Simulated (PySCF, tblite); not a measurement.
# C₃H₁₂BPSi: geometry, infrared bands and NMR shifts

What infrared bands and NMR shifts should C₃H₁₂BPSi (`[BH3-][P@@H+]1CC[C@@H]1[SiH3]`) show?

Computed with tblite 0.8.0 and PySCF 2.14.0, with density-fitted response routines of our own, on a single molecule in the gas phase. Atoms are numbered from 0 throughout.

## Step 1: The molecule as given

18 atoms, charge 0, multiplicity 1; geometry from: force field or distance geometry start.

Bonds of the start (Å): B0–P1 1.90, P1–C2 1.80, C2–C3 1.53, C3–C4 1.50, C4–Si5 1.85, C4–P1 1.79, B0–H6 1.20, B0–H7 1.19, B0–H8 1.19, P1–H9 1.38, C2–H10 1.11, C2–H11 1.10, C3–H12 1.10, C3–H13 1.11, C4–H14 1.12, Si5–H15 1.47, Si5–H16 1.48, Si5–H17 1.48.

## Step 2: Relaxing the molecule with GFN2-xTB

Job settings and geometry (Å):

```
{"job": {"kind": "relax", "xc": "GFN2-xTB", "basis": "xTB"}, "charge": 0, "multiplicity": 1}
B      2.059600    -0.516200     0.329000
P      0.932600     0.566300    -0.744800
C     -0.094000     1.670100     0.232500
C     -1.298300     1.100100    -0.524500
C     -0.673800    -0.116100    -1.150300
Si    -1.105000    -1.766300    -0.443200
H      2.887200     0.194900     0.824000
H      1.469500    -1.002000     1.236200
H      2.557000    -1.384400    -0.322900
H      1.537900     1.200700    -1.816800
H      0.124200     2.728100    -0.030400
H     -0.118300     1.508500     1.319400
H     -1.612400     1.844700    -1.275600
H     -2.173000     0.891700     0.130300
H     -0.905200    -0.095600    -2.249900
H     -2.521100    -1.911600    -0.083400
H     -0.771500    -2.787700    -1.454400
H     -0.304100    -2.118800     0.748300
```

Started as:

```bash
$ OMP_NUM_THREADS=1 python probes_run.py task.json out
```

The driver reads the jobs from task.json and runs them one after another.

**Question.** This job is followed by: GFN2-xTB harmonic vibrations, gas phase; GIAO PBE0/pcSseg-1 NMR shielding, non-relativistic, gas phase. Predict these results of the whole session: strongest single infrared mode (GFN2-xTB); zero-point energy (GFN2-xTB); 13C shifts against TMS (PBE0/pcSseg-1); 1H shifts against TMS (PBE0/pcSseg-1, means over atoms taken as alike); 11B shifts against BF3·OEt2 (PBE0/pcSseg-1); 31P shifts against H3PO4 (PBE0/pcSseg-1); 29Si shifts against TMS (PBE0/pcSseg-1); surface potential, least and greatest.

As calculated:

```
                                                              quantity                                               value
                             strongest single infrared mode (GFN2-xTB)                               2236 cm⁻¹, 343 km/mol
                                          zero-point energy (GFN2-xTB)                                       84.5 kcal/mol
                                13C shifts against TMS (PBE0/pcSseg-1)                                26.4, 23.3, 16.7 ppm
1H shifts against TMS (PBE0/pcSseg-1, means over atoms taken as alike)  5.85, 4.11, 2.83, 2.53, 2.13, 2.10, 1.89, 0.87 ppm
                           11B shifts against BF3·OEt2 (PBE0/pcSseg-1)                                           -49.9 ppm
                              31P shifts against H3PO4 (PBE0/pcSseg-1)                                            -3.8 ppm
                               29Si shifts against TMS (PBE0/pcSseg-1)                                           -71.5 ppm
                                 surface potential, least and greatest                                  -1.36 V and 1.17 V
```

The optimisation took 101 steps and gained 0.756 eV; among the close pairs (by a distance rule), P1–C4 changed most, from 1.792 to 1.857 Å. All 48 modes are real, so the xTB geometry is a minimum. The strongest single mode, at 2236 cm⁻¹, moves mainly H15. GFN2-xTB is a fitted tight-binding method: band positions and strengths are rough. Its intensities can rank the bands wrongly. At PBE0/pcSseg-1: The widest tensor belongs to P1: span 229 ppm, with a paramagnetic part of -644 ppm.

One of the runs behind this, the PBE0/pcSseg-1 NMR shielding run (18 atoms in its input), needed 95 s of wall time on one thread (processor not recorded).
